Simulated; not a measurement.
**RbRu: what a guessed cell relaxes into**

The task: take a trial cell of RbRu to zero force and stress.

Program: an electronic-structure code. Level of theory: DFT PBE, scalar-relativistic, plane waves, PAW. These are calculated values, not measurements.

### 1 Starting point

It takes space group P-6m2 (No. 187, hexagonal). The conventional cell has a = 4.440 Å, b = 4.440 Å, c = 5.992 Å, α = 90.00°, β = 90.00°, γ = 120.00°. Rb (site symmetry -6m2) has 6 Ru at 3.94 Å and 6 Rb at 4.44 Å as nearest neighbours. Around Ru (site symmetry -6m2) lie 6 Rb at 3.94 Å and 6 Ru at 4.44 Å.

Structure file:

```xyz
2
Lattice="4.4397 0.0000 0.0000 -2.2199 3.8449 0.0000 0.0000 0.0000 5.9916" Properties=species:S:1:pos:R:3 pbc="T T T"
Rb    0.0000    0.0000    0.0000
Ru    0.0000    2.5633    2.9958
```

A structure generator made this guess: close-packed layers stacked AB|A (P-6m2, No. 187). Lengths come from tabulated atomic sizes and are only a guess.

### 2 A first look at the guess

Contents of input.yaml:

```yaml
crystal:
  lattice:
    - [4.43972361, 0.0, 0.0]
    - [-2.21986181, 3.84491343, 0.0]
    - [0.0, 0.0, 5.99164145]
  atoms:
    - { symbol: Rb, position: [0.0, 0.0, 0.0] }
    - { symbol: Ru, position: [0.33333333, 0.66666667, 0.5] }
basis:
  ecutwfc: 420
kpoints:
  mp_grid: { grid: [6, 6, 4] }
hamiltonian:
  xc: pbe
scf:
  occupations: { method: gaussian, width: 0.1 }
  lower_state_search: "off"
output:
  forces: true
  stress: true
  eigenvalues: true
```

Command:

```console
> dft run input.yaml --threads 1 --pin off --max-ram 2048MiB --backend cpu --events-out ev --progress --plain --runs-dir out
```

The program printed, shortened:

```text
[...]
SCF converged after 9 iterations
Free energy (F): -9140.405158 eV
[...]
E sigma→0 (E₀):  -9140.355137 eV
Entropy (-TS):   -0.100042 eV (-50.021 meV/atom)
Fermi energy:    3.420948 eV
[...]
--- Forces (eV/Å), atoms counted from 1 ---
  atom   1  Rb     0.00000000     0.00000000     0.00000000
  atom   2  Ru     0.00000000     0.00000000     0.00000000
[...]
--- Stress (GPa, compression-positive) ---
       -4.064063       0.000000       0.000000
        0.000000      -4.064063       0.000000
        0.000000       0.000000      -2.941523
  P = ⅓ Tr σ = -3.6899 GPa (-36.899 kbar)
--- Band table (eV; the first three rows and the last of 21) ---
  k-point 0: bands = ["-67.6381", "-37.7555", "-37.7555", "-37.5503", "-24.0097", "-8.0342", "-8.0342", "-8.0296", "1.4134", "3.0067", "3.2140", "3.2140", "3.4666", "3.4666", "6.3210", "6.3704", "8.7015"]
[...]
```

Run time: 3.4 s. Hardware: 1 thread of Arm Neoverse V2, shared host; peak memory 0.34 GiB.

From the probe: pressure -3.7 GPa, largest force 0.00 eV/Å, gap on this mesh none (metal). The relaxation goes to the converged mesh at once.

### 3 Full relaxation

input.yaml, as its differences from that of step 2:

```diff
@@ -11,3 +11,3 @@
 kpoints:
-  mp_grid: { grid: [6, 6, 4] }
+  mp_grid: { grid: [15, 15, 10] }
 hamiltonian:
@@ -16,3 +16,2 @@
   occupations: { method: gaussian, width: 0.1 }
-  lower_state_search: "off"
 output:
@@ -21 +20,10 @@
   eigenvalues: true
+  write_density: true
+  write_potential: true
+  elf: true
+  volumetric_format: npy
+relax:
+  adjacent_minimum: "off"
+  f_tol: 0.01
+  max_steps: 80
+  cell: { stress_tol: 0.05 }
```

Command:

```console
> dft run input.yaml --threads 1 --pin off --max-ram 2048MiB --backend cpu --events-out ev --progress --plain --runs-dir out
```

The program printed:

```text
Warning: RAYON_NUM_THREADS=1 ignored (pool sized by the plan → 1); use --threads N
Engine: dft, aarch64-unknown-linux-gnu
Pseudopotentials: kind: paw
Pseudopotential: Rb, paw, valence charge 9, recommended cutoff 420 eV (normal), Rb.paw
Pseudopotential: Ru, paw, valence charge 16, recommended cutoff 420 eV (normal), Ru.paw
Functional definition: PBE
  parameter kappa = 0.804
  parameter beta = 0.06672455060314922
  exchange = pbe_x(kappa = kappa, mu = beta*pi^2/3)
  correlation = pbe_c(beta = beta)
Crystal: 2 atoms, lattice volume = 102.279 Å³
Basis set: ecut = 420 eV, 2019 PW (Γ), exchange–correlation on 60×60×90 points (8 copies of the dense FFT grid, shifted against one another)
Bands: 17, of which v1, the nominal top of the filled ones, is band 13 counted from 1 (12 counted from 0)
Symmetry: 12 space group operations
Space group: P-6m2 (ITA 187), of the structure as read, at distance tolerance 4.7e-5 Å
k-points: 162 of 2250 (time reversal used)
Non-local potential: Rb, projectors of the file, l = 0: 3, l = 1: 2, l = 2: 2
Non-local potential: Ru, projectors of the file, l = 0: 3, l = 1: 2, l = 2: 2, l = 3: 1
PAW form: soft (Blöchl's): semilocal exchange-correlation on the pseudo side does not see the compensation charge
PAW one-centre angular grid: Rb, 110 points (default); XC on 64 Gauss nodes
PAW one-centre angular grid: Ru, 590 points (default); XC on 64 Gauss nodes
Initial density: superposition of atomic densities (neutral atoms: chi_scale 0, normalization atom), corrected by the library's trained network
Initial wavefunctions: pseudopotential atomic-orbital guess
Functional: x = pbe(κ = 0.804, μ = 0.2195149727645171), c = pbe(β = 0.06672455060314922)
SCF iter   1: F=—  HF=-9140.430815 eV  |F-HF|=—  |Δ(HF+E_count)|=         —  Δρ=1.08e-2  dr2=1.24e-1  ethr=1.77e-3  ⟨swp⟩=6.1  Hψ=14987  notcnv=0
preconditioner: auto → LDOS  [metal: Δε(μ)=0.000 eV  Ē_g=6.992 eV  σ=0.100 eV  W_gap=0.00  n_scr=22 (ndim 8)  ℏωp=14.2 eV  f_vac=0.033  D(μ)=18.38/eV (n_scr^D=304)  β→1.0]
SCF iter   2: F=—  HF=-9140.441919 eV  |F-HF|=—  |Δ(HF+E_count)|=   1.11e-2  Δρ=2.16e-2  dr2=2.25e-1  ethr=4.95e-4  ⟨swp⟩=2.1  Hψ=4895  notcnv=0
SCF iter   3: F=—  HF=-9140.419077 eV  |F-HF|=—  |Δ(HF+E_count)|=   2.28e-2  Δρ=5.26e-3  dr2=1.39e-2  ethr=4.95e-4  ⟨swp⟩=1.0  Hψ=2754  notcnv=0
SCF iter   4: F=—  HF=-9140.418456 eV  |F-HF|=—  |Δ(HF+E_count)|=   6.21e-4  Δρ=1.14e-3  dr2=2.45e-3  ethr=5.54e-5  ⟨swp⟩=1.0  Hψ=2754  notcnv=0
SCF iter   5: F=—  HF=-9140.418701 eV  |F-HF|=—  |Δ(HF+E_count)|=   2.45e-4  Δρ=3.90e-4  dr2=2.42e-4  ethr=9.78e-6  ⟨swp⟩=1.0  Hψ=2755  notcnv=0
SCF iter   6: F=—  HF=-9140.418801 eV  |F-HF|=—  |Δ(HF+E_count)|=   9.96e-5  Δρ=7.39e-5  dr2=4.18e-6  ethr=9.70e-7  ⟨swp⟩=2.1  Hψ=3452  notcnv=0
SCF iter   7: F=—  HF=-9140.418813 eV  |F-HF|=—  |Δ(HF+E_count)|=   1.28e-5  Δρ=2.39e-5  dr2=2.22e-7  ethr=1.67e-8  ⟨swp⟩=2.0  Hψ=4149  notcnv=0
SCF iter   8: F=-9140.418813 eV  HF=-9140.418813 eV  |F-HF|=3.63e-9  |Δ(HF+E_count)|=   1.49e-7  Δρ=5.80e-6  dr2=2.10e-8  ethr=4.00e-10  ⟨swp⟩=11.0  Hψ=21182  notcnv=0
SCF 1 converged in 8 iterations: F = -9140.418813 eV  dr2 = 2.10e-8
relax step   1: F+E_penalty+E_count = -9140.41881348 eV  Δ(F+E_penalty+E_count) = +0.000e0 eV  max|allowed force component| = 1.214e-17 eV/Å  Δτ_max = 0.0000 Å  P = -3.737 GPa  Ω = 102.279 Å³  (8 SCF iters, dr2 threshold 1.00e-7 eV, accepted)
Crystal: 2 atoms, lattice volume = 91.289 Å³
Basis set: ecut = 420 eV, 1765 PW (Γ), exchange–correlation on 60×60×90 points (8 copies of the dense FFT grid, shifted against one another)
Initial density: handed on by an earlier stage of this run
Initial wavefunctions: those handed on with the density
iter 1 solved again at ethr=1.60e-3 eV; its pass at ethr=3.10e-3 eV (dr2=4.01e-1 eV) is discarded
SCF iter   1: F=—  HF=-9140.754565 eV  |F-HF|=—  |Δ(HF+E_count)|=         —  Δρ=1.57e-2  dr2=4.02e-1  ethr=1.60e-3  ⟨swp⟩=1.0  Hψ=17882  notcnv=0
preconditioner: auto → LDOS  [metal: Δε(μ)=0.000 eV  Ē_g=7.118 eV  σ=0.100 eV  W_gap=0.00  n_scr=22 (ndim 8)  ℏωp=15.1 eV  f_vac=0.024  D(μ)=14.38/eV (n_scr^D=236)  β→1.0]
SCF iter   2: F=—  HF=-9140.782249 eV  |F-HF|=—  |Δ(HF+E_count)|=   2.77e-2  Δρ=3.84e-2  dr2=6.93e-1  ethr=1.60e-3  ⟨swp⟩=2.0  Hψ=4158  notcnv=0
SCF iter   3: F=—  HF=-9140.723257 eV  |F-HF|=—  |Δ(HF+E_count)|=   5.90e-2  Δρ=2.06e-2  dr2=1.79e-1  ethr=1.60e-3  ⟨swp⟩=1.0  Hψ=3524  notcnv=0
SCF iter   4: F=—  HF=-9140.703835 eV  |F-HF|=—  |Δ(HF+E_count)|=   1.94e-2  Δρ=5.16e-3  dr2=9.11e-3  ethr=7.16e-4  ⟨swp⟩=1.3  Hψ=3046  notcnv=0
SCF iter   5: F=—  HF=-9140.703823 eV  |F-HF|=—  |Δ(HF+E_count)|=   1.25e-5  Δρ=2.77e-3  dr2=2.52e-3  ethr=3.64e-5  ⟨swp⟩=1.0  Hψ=2922  notcnv=0
SCF iter   6: F=—  HF=-9140.704414 eV  |F-HF|=—  |Δ(HF+E_count)|=   5.91e-4  Δρ=7.95e-4  dr2=1.57e-4  ethr=1.01e-5  ⟨swp⟩=2.6  Hψ=4058  notcnv=0
SCF iter   7: F=—  HF=-9140.704415 eV  |F-HF|=—  |Δ(HF+E_count)|=   1.16e-6  Δρ=2.07e-4  dr2=1.88e-5  ethr=6.28e-7  ⟨swp⟩=1.0  Hψ=2770  notcnv=0
SCF iter   8: F=—  HF=-9140.704413 eV  |F-HF|=—  |Δ(HF+E_count)|=   1.36e-6  Δρ=8.19e-5  dr2=2.42e-6  ethr=7.53e-8  ⟨swp⟩=1.0  Hψ=2754  notcnv=0
SCF iter   9: F=-9140.704413 eV  HF=-9140.704413 eV  |F-HF|=2.62e-9  |Δ(HF+E_count)|=   2.64e-7  Δρ=1.04e-5  dr2=3.64e-8  ethr=8.00e-10  ⟨swp⟩=8.5  Hψ=19836  notcnv=0
SCF 2 converged in 9 iterations: F = -9140.704413 eV  dr2 = 3.64e-8
relax step   2: F+E_penalty+E_count = -9140.70441305 eV  Δ(F+E_penalty+E_count) = -2.856e-1 eV  max|allowed force component| = 1.156e-18 eV/Å  Δτ_max = 0.0000 Å  P = -4.196 GPa  Ω = 91.289 Å³  energy of the carried Pulay correction = +5.587e-4 eV  (9 SCF iters, dr2 threshold 2.00e-7 eV, accepted)
Crystal: 2 atoms, lattice volume = 80.936 Å³
Basis set: ecut = 420 eV, 1579 PW (Γ), exchange–correlation on 60×60×90 points (8 copies of the dense FFT grid, shifted against one another)
iter 1 solved again at ethr=1.76e-3 eV; its pass at ethr=3.10e-3 eV (dr2=4.41e-1 eV) is discarded
SCF iter   1: F=—  HF=-9141.095131 eV  |F-HF|=—  |Δ(HF+E_count)|=         —  Δρ=1.73e-2  dr2=4.38e-1  ethr=1.76e-3  ⟨swp⟩=1.0  Hψ=19760  notcnv=0
preconditioner: auto → LDOS  [metal: Δε(μ)=0.002 eV  Ē_g=7.291 eV  σ=0.100 eV  W_gap=0.01  n_scr=22 (ndim 8)  ℏωp=16.0 eV  f_vac=0.010  D(μ)=11.94/eV (n_scr^D=182)  β→1.0]
SCF iter   2: F=—  HF=-9141.085218 eV  |F-HF|=—  |Δ(HF+E_count)|=   9.91e-3  Δρ=3.13e-2  dr2=3.77e-1  ethr=1.75e-3  ⟨swp⟩=2.0  Hψ=4207  notcnv=0
preconditioner: auto → Kerker (q_TF=auto, 2.243 Å⁻¹)  [metal: Δε(μ)=0.002 eV  Ē_g=7.312 eV  σ=0.100 eV  W_gap=0.01  n_scr=22 (ndim 8)  ℏωp=16.0 eV  f_vac=0.009  D(μ)=16.00/eV (n_scr^D=298)  β→0.5]
SCF iter   3: F=—  HF=-9141.042368 eV  |F-HF|=—  |Δ(HF+E_count)|=   4.28e-2  Δρ=1.23e-2  dr2=5.23e-2  ethr=1.51e-3  ⟨swp⟩=1.0  Hψ=3514  notcnv=0
SCF iter   4: F=—  HF=-9141.036426 eV  |F-HF|=—  |Δ(HF+E_count)|=   5.94e-3  Δρ=2.17e-3  dr2=2.96e-3  ethr=2.09e-4  ⟨swp⟩=1.0  Hψ=3082  notcnv=0
SCF iter   5: F=—  HF=-9141.036404 eV  |F-HF|=—  |Δ(HF+E_count)|=   2.18e-5  Δρ=6.56e-4  dr2=7.56e-4  ethr=1.18e-5  ⟨swp⟩=2.1  Hψ=4870  notcnv=0
SCF iter   6: F=—  HF=-9141.036368 eV  |F-HF|=—  |Δ(HF+E_count)|=   3.62e-5  Δρ=2.10e-4  dr2=3.75e-5  ethr=3.03e-6  ⟨swp⟩=2.0  Hψ=3183  notcnv=0
SCF iter   7: F=—  HF=-9141.036371 eV  |F-HF|=—  |Δ(HF+E_count)|=   3.35e-6  Δρ=8.93e-5  dr2=7.58e-6  ethr=1.50e-7  ⟨swp⟩=2.1  Hψ=3949  notcnv=0
SCF iter   8: F=—  HF=-9141.036372 eV  |F-HF|=—  |Δ(HF+E_count)|=   2.99e-7  Δρ=3.14e-5  dr2=8.22e-7  ethr=3.03e-8  ⟨swp⟩=2.2  Hψ=3863  notcnv=0
SCF iter   9: F=-9141.036372 eV  HF=-9141.036372 eV  |F-HF|=2.39e-8  |Δ(HF+E_count)|=   3.78e-8  Δρ=1.09e-5  dr2=6.73e-8  ethr=8.00e-10  ⟨swp⟩=10.2  Hψ=20769  notcnv=0
SCF 3 converged in 9 iterations: F = -9141.036372 eV  dr2 = 6.73e-8
relax step   3: F+E_penalty+E_count = -9141.03637181 eV  Δ(F+E_penalty+E_count) = -3.320e-1 eV  max|allowed force component| = 1.966e-17 eV/Å  Δτ_max = 0.0000 Å  P = -4.768 GPa  Ω = 80.936 Å³  energy of the carried Pulay correction = +1.155e-3 eV  (9 SCF iters, dr2 threshold 2.00e-7 eV, accepted)
[... from here on, the SCF cycles and remarks between the steps are left out ...]
relax step   4: F+E_penalty+E_count = -9141.40230808 eV  Δ(F+E_penalty+E_count) = -3.659e-1 eV  max|allowed force component| = 4.626e-18 eV/Å  Δτ_max = 0.0000 Å  P = -5.245 GPa  Ω = 71.325 Å³  energy of the carried Pulay correction = +1.771e-3 eV  (8 SCF iters, dr2 threshold 2.00e-7 eV, accepted)
relax step   5: F+E_penalty+E_count = -9141.79631258 eV  Δ(F+E_penalty+E_count) = -3.940e-1 eV  max|allowed force component| = 4.626e-18 eV/Å  Δτ_max = 0.0000 Å  P = -5.501 GPa  Ω = 62.801 Å³  energy of the carried Pulay correction = +2.379e-3 eV  (8 SCF iters, dr2 threshold 2.00e-7 eV, accepted)
relax step   6: F+E_penalty+E_count = -9142.20786966 eV  Δ(F+E_penalty+E_count) = -4.116e-1 eV  max|allowed force component| = 4.626e-18 eV/Å  Δτ_max = 0.0000 Å  P = -5.621 GPa  Ω = 56.178 Å³  energy of the carried Pulay correction = +2.912e-3 eV  (8 SCF iters, dr2 threshold 2.00e-7 eV, accepted)
relax step   7: F+E_penalty+E_count = -9142.58188104 eV  Δ(F+E_penalty+E_count) = -3.740e-1 eV  max|allowed force component| = 9.252e-18 eV/Å  Δτ_max = 0.0000 Å  P = -4.320 GPa  Ω = 49.951 Å³  energy of the carried Pulay correction = +3.452e-3 eV  (8 SCF iters, dr2 threshold 2.00e-7 eV, accepted)
relax step   8: F+E_penalty+E_count = -9142.75776393 eV  Δ(F+E_penalty+E_count) = -1.759e-1 eV  max|allowed force component| = 1.388e-17 eV/Å  Δτ_max = 0.0000 Å  P = +1.156 GPa  Ω = 43.896 Å³  energy of the carried Pulay correction = +4.014e-3 eV  (8 SCF iters, dr2 threshold 2.00e-7 eV, accepted)
relax step   9: F+E_penalty+E_count = -9142.75967279 eV  Δ(F+E_penalty+E_count) = -1.909e-3 eV  max|allowed force component| = 4.626e-18 eV/Å  Δτ_max = 0.0000 Å  P = -0.677 GPa  Ω = 45.255 Å³  energy of the carried Pulay correction = +3.904e-3 eV  (7 SCF iters, dr2 threshold 2.00e-7 eV, accepted)
relax step  10: F+E_penalty+E_count = -9142.76135243 eV  Δ(F+E_penalty+E_count) = -1.680e-3 eV  max|allowed force component| = 4.626e-18 eV/Å  Δτ_max = 0.0000 Å  P = -0.044 GPa  Ω = 44.754 Å³  energy of the carried Pulay correction = +3.943e-3 eV  (7 SCF iters, dr2 threshold 2.00e-7 eV, accepted)
relax step  11: F+E_penalty+E_count = -9142.76136034 eV  Δ(F+E_penalty+E_count) = -7.907e-6 eV  max|allowed force component| = 4.626e-18 eV/Å  Δτ_max = 0.0000 Å  P = +0.004 GPa  Ω = 44.720 Å³  energy of the carried Pulay correction = +3.946e-3 eV  (6 SCF iters, dr2 threshold 7.13e-9 eV, accepted)
Basis set: ecut = 420 eV, 859 PW (Γ), exchange–correlation on 40×40×80 points (8 copies of the dense FFT grid, shifted against one another)
Initial wavefunctions: pseudopotential atomic-orbital guess (no wavefunctions were taken with the density)
iter 1 solved again at ethr=4.17e-6 eV; its pass at ethr=3.10e-3 eV (dr2=1.04e-3 eV) is discarded
SCF iter   1: F=—  HF=-9142.758844 eV  |F-HF|=—  |Δ(HF+E_count)|=         —  Δρ=5.98e-4  dr2=2.15e-5  ethr=4.17e-6  ⟨swp⟩=2.6  Hψ=22130  notcnv=0
preconditioner: auto → Kerker (q_TF=auto, 2.476 Å⁻¹)  [metal: Δε(μ)=0.008 eV  Ē_g=9.031 eV  σ=0.100 eV  W_gap=0.04  n_scr=10 (ndim 8)  ℏωp=21.5 eV  f_vac=0.000  D(μ)=3.25/eV (n_scr^D=36)]
SCF iter   2: F=—  HF=-9142.758866 eV  |F-HF|=—  |Δ(HF+E_count)|=   2.25e-5  Δρ=3.05e-4  dr2=5.42e-6  ethr=8.60e-8  ⟨swp⟩=2.1  Hψ=4590  notcnv=0
SCF iter   3: F=—  HF=-9142.758872 eV  |F-HF|=—  |Δ(HF+E_count)|=   6.11e-6  Δρ=5.07e-5  dr2=6.04e-7  ethr=2.17e-8  ⟨swp⟩=2.1  Hψ=3755  notcnv=0
SCF iter   4: F=—  HF=-9142.758874 eV  |F-HF|=—  |Δ(HF+E_count)|=   1.22e-6  Δρ=7.16e-6  dr2=1.26e-8  ethr=2.42e-9  ⟨swp⟩=2.2  Hψ=3782  notcnv=0
SCF iter   5: F=—  HF=-9142.758874 eV  |F-HF|=—  |Δ(HF+E_count)|=   4.34e-9  Δρ=1.48e-6  dr2=3.66e-9  ethr=5.06e-11  ⟨swp⟩=1.9  Hψ=3663  notcnv=0
SCF iter   6: F=—  HF=-9142.758874 eV  |F-HF|=—  |Δ(HF+E_count)|=  8.06e-10  Δρ=5.04e-7  dr2=6.55e-10  ethr=1.46e-11  ⟨swp⟩=1.0  Hψ=2762  notcnv=0
SCF iter   7: F=-9142.758874 eV  HF=-9142.758874 eV  |F-HF|=5.46e-12  |Δ(HF+E_count)|=  1.58e-10  Δρ=2.12e-7  dr2=1.56e-11  ethr=1.00e-12  ⟨swp⟩=5.4  Hψ=14327  notcnv=0
SCF 12 converged in 7 iterations: F = -9142.758874 eV  dr2 = 1.56e-11
relax step  12: F+E_penalty+E_count = -9142.75887351 eV  Δ(F+E_penalty+E_count) = +2.487e-3 eV  max|allowed force component| = 0.000e0 eV/Å  Δτ_max = 0.0000 Å  P = -0.002 GPa  Ω = 44.720 Å³  stress off target by 3.12e-3 GPa  SCF on the basis re-selected at this cell (its energy is not comparable with the rows above)  (7 SCF iters)
basis re-selected at this cell: Δ(F+E_penalty+E_count) = +2.487e-3 eV, ΔP = -0.006 GPa vs the last step (what re-selecting the basis moved, of the pressure what is left beyond the Pulay correction that the steps carried, after the strain that the cell walked since its last selection, with what the two solves' SCF thresholds leave and, on support functions, any second-order correction that the steps lacked; it is no measure of the basis error at this ecutwfc). The dense FFT grid was sized anew with the basis: this SCF ran on 20×20×40 points, the steps before it on 30×30×45, so part of this shift can come from that change (see relax.cell in the input reference). This SCF's stress stands 3.12e-3 GPa from its target on what of the cell is left free (relax.cell.stress_tol is 5.00e-2 GPa) and its largest allowed force component is 0.00e0 eV/Å (relax.f_tol is 1.00e-2 eV/Å): within both
SCF converged after 7 iterations
Free energy (F): -9142.758874 eV
Harris-Foulkes:  -9142.758874 eV  (|F-HF|=5.46e-12)
Internal energy: -9142.742607 eV  (E = F + TS)
E sigma→0 (E₀):  -9142.750740 eV
Entropy (-TS):   -0.016266 eV (-8.133 meV/atom)
Fermi energy:    12.749990 eV
--- Per-component energies (eV) ---
  E_band       = -226.130373
  E_kinetic    = 707.483562
  E_local      = -2471.471731  (includes V_loc(G=0)·N_el)
  E_nonlocal   = 519.101238
  E_hartree    = 826.697973
  E_xc         = -320.058953
  E_vxc        = -374.673744  (∫ρ·V_xc dr)
  E_paw        = -6079.586794  (= ΣΔE_a)
  E_vpaw       = -259.965329  (= ΣTr[D̂ρ^β])
  E_aug_tail   = -0.000185  (compensation charges beyond the density's cutoff)
  E_ewald      = -2324.907717
  E_smearing   = -0.016266  (= −TS)
  E_closure    = 0.000000  (closes the sum)
  Σ components = -9142.758874   (vs F -9142.758874, Δ=0.00e0)
--- Forces (eV/Å), atoms counted from 1 ---
  atom   1  Rb     0.00000000     0.00000000     0.00000000
  atom   2  Ru     0.00000000     0.00000000     0.00000000
  max |Σ_I F_I| component: 5.55e-17 eV/Å
--- Stress (GPa, compression-positive) ---
       -0.003123      -0.000000       0.000000
       -0.000000      -0.003123       0.000000
        0.000000       0.000000      -0.000542
  P = ⅓ Tr σ = -0.0023 GPa (-0.023 kbar)
--- Band table (eV; the first three rows and the last of 162) ---
  k-point 0: bands = ["-59.2212", "-29.1080", "-29.1080", "-29.0379", "-16.9589", "-0.7231", "1.6873", "1.6873", "8.1969", "10.7386", "11.7210", "11.7210", "13.2672", "13.2672", "14.8965", "15.0805", "18.6931"]
  k-point 1: bands = ["-59.2212", "-29.1080", "-29.1080", "-29.0379", "-16.9586", "-0.7310", "1.6872", "1.6872", "8.2523", "10.7718", "11.7204", "11.7204", "13.2669", "13.2669", "14.6350", "15.1334", "18.6993"]
  k-point 2: bands = ["-59.2212", "-29.1080", "-29.1080", "-29.0380", "-16.9580", "-0.7517", "1.6872", "1.6872", "8.4009", "10.8809", "11.7187", "11.7187", "13.2661", "13.2661", "14.0722", "15.1554", "18.7159"]
  k-point 161: bands = ["-59.1837", "-29.3156", "-29.3151", "-28.9930", "-15.7086", "-1.7899", "-1.7800", "0.5794", "11.2742", "11.2825", "11.4193", "11.4808", "11.7852", "15.6960", "16.4536", "18.0885", "18.8315"]
--- Relaxed structure (11 steps of the walk, 11 accepted, 1 SCFs on fresh bases) ---
  F+E_penalty+E_count = -9142.75887351 eV   max|allowed force component| = 0.000e0 eV/Å   (the final SCF, on the basis selected at the relaxed cell)
  cell:  # Å, volume = 44.7196 Å³
    - [2.955688310362196, 1.921817225153672e-9, 0.0]
    - [-1.4778441568454406, 2.5597011614814584, 0.0]
    - [0.0, 0.0, 5.910854994032336]
  atoms:
    - { symbol: Rb, position: [-1.850371700815422e-17, -9.251858607474678e-18, 0.0] }
    - { symbol: Ru, position: [0.33333333333333326, 0.6666666666666665, 0.5] }
```

Wall time 6.2 min (1 thread of Arm Neoverse V2, shared host); peak memory 0.6 GiB.

Step by step:

```
step  energy from step 1 (eV/cell)  largest force component (eV/Å)  pressure (GPa)  volume (Å³)
   1                        0.0000                          0.0000           -3.74       102.28
   2                       -0.2856                          0.0000           -4.20        91.29
   3                       -0.6176                          0.0000           -4.77        80.94
   4                       -0.9835                          0.0000           -5.24        71.33
   5                       -1.3775                          0.0000           -5.50        62.80
   6                       -1.7891                          0.0000           -5.62        56.18
   7                       -2.1631                          0.0000           -4.32        49.95
   8                       -2.3390                          0.0000            1.16        43.90
   9                       -2.3409                          0.0000           -0.68        45.25
  10                       -2.3425                          0.0000           -0.04        44.75
  11                       -2.3425                          0.0000            0.00        44.72
  12                       -2.3401                          0.0000            0.00        44.72
```

Step 1 is the start. Step 12 repeats the geometry before it on a plane-wave basis chosen anew for that cell, so its energy need not be comparable with the rows above.

|  | before | after | change |
| --- | --- | --- | --- |
| a (Å) | 4.440 | 2.956 | -33.4 % |
| b (Å) | 4.440 | 2.956 | -33.4 % |
| c (Å) | 5.992 | 5.911 | -1.3 % |
| volume (Å³/atom) | 51.14 | 22.36 | -56.3 % |
| shortest distance (Å) | 3.943 | 2.956 | -25.0 % |
| space group (0.01 Å) | P-6m2 | P-6m2 | same |

Forces and stress were held to the start's 12 operations: a distortion of lower symmetry was not tested.

Density in a lattice plane of the grid's cell (edges 2.96 and 5.91 Å, at 0.667 of the third edge), which holds Ru.

Ten even steps from ' ' (0.07 e/Å³) to '@' (10.11 e/Å³):
```
                        
                        
                        
                        
                        
                        
      ......            
    ::==++==::          
  ..==##@@##==..        
  ::**@@@@@@**::        
  ..==##@@##==..        
    ::==++==::          
      ......            
                        
                        
                        
                        
                        
                        
                        
```
Columns run along the first of these edges and rows up along the second, over one cell in 12 and 20 even steps from the bottom left corner. Atoms in the plane (fractional): Ru at (0.33, 0.50).

ELF in the same plane.

Ten even steps from '0' (0.02) to '9' (0.86):
```
851000158999
631000136888
210000012343
001232100000
123444321111
233444332222
223565422333
235787532232
257656752232
367414763232
257656752232
235787532232
223565422333
233444332222
123444321111
001232100000
210000012343
631000136888
851000158999
962000269999
```
Columns run along the first of these edges and rows up along the second, over one cell in 12 and 20 even steps from the bottom left corner. Atoms in the plane (fractional): Ru at (0.33, 0.50).

Both are smooth fields of the valence electrons: close to the nuclei they are not physical.

(Continued in part 2 of 2.)
